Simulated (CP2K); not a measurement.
Ti2O, 3 atoms in the cell. Symmetry: P-3m1, No. 164, trigonal system. The conventional cell has a = 2.919 Å, b = 2.919 Å, c = 4.713 Å, α = 90.00°, β = 90.00°, γ = 120.00°. Ti (site symmetry 3m) has 3 O at 2.14 Å as nearest neighbours. O (site symmetry -3m) has 6 Ti at 2.14 Å as nearest neighbours. 

- Program: CP2K 2026.2
- Task: single point
- Functional: PBEsol
- Potentials or basis: POTENTIAL_UZH Ti GTH-PBE-q12, O GTH-PBE-q6; TZVP-MOLOPT-PBE-GTH basis
- Density cutoff: 8163 eV
- k mesh: 10 × 10 × 6
- Occupations: fermi-dirac, width 0.05 eV
- Spin: no spin polarisation
- SCF solver: diagonalisation with k points
- Quickstep method: GPW
- EPS_DEFAULT: 1.0E-10
- EPS_SCF: 1.0E-6
- MAX_SCF: 100
- SCF_GUESS: ATOMIC
- k points reduced by the point group: yes
- Mesh centred on Gamma: yes
- CHOLESKY: OFF
- EPS_EIGVAL: 1.0E-7
- MIXING METHOD: BROYDEN_MIXING
- MIXING ALPHA: 0.4
- NBUFFER: 8
- NGRIDS: 4
- Basis sets: Ti TZVP-MOLOPT-PBE-GTH-q12, O TZVP-MOLOPT-PBE-GTH-q6
- Potentials: Ti GTH-PBE-q12 of POTENTIAL_UZH, O GTH-PBE-q6 of POTENTIAL_UZH
- ADDED_MOS: [18]
- REL_CUTOFF (Ry): 60 Ry
- MIXING BETA (1/bohr): 1.5 1/bohr
- CUTOFF of the grids: 600 Ry

Potentials or basis: POTENTIAL_UZH Ti GTH-PBE-q12, O GTH-PBE-q6; TZVP-MOLOPT-PBE-GTH basis.

Command:

```console
$ OMP_NUM_THREADS=1 cp2k.psmp -i ti2o_scf.inp -o ti2o_scf.out
```

Hardware: 1 thread of Arm Neoverse V1, on a shared host.

Q: How long does it take, and how much memory?

A: Run time: 3.3 min on 1 thread of Arm Neoverse V1, on a shared host, peak memory 0.48 GiB. Counts: scf iterations 19, k points 72, basis 87, bands 33, force evaluations 1.
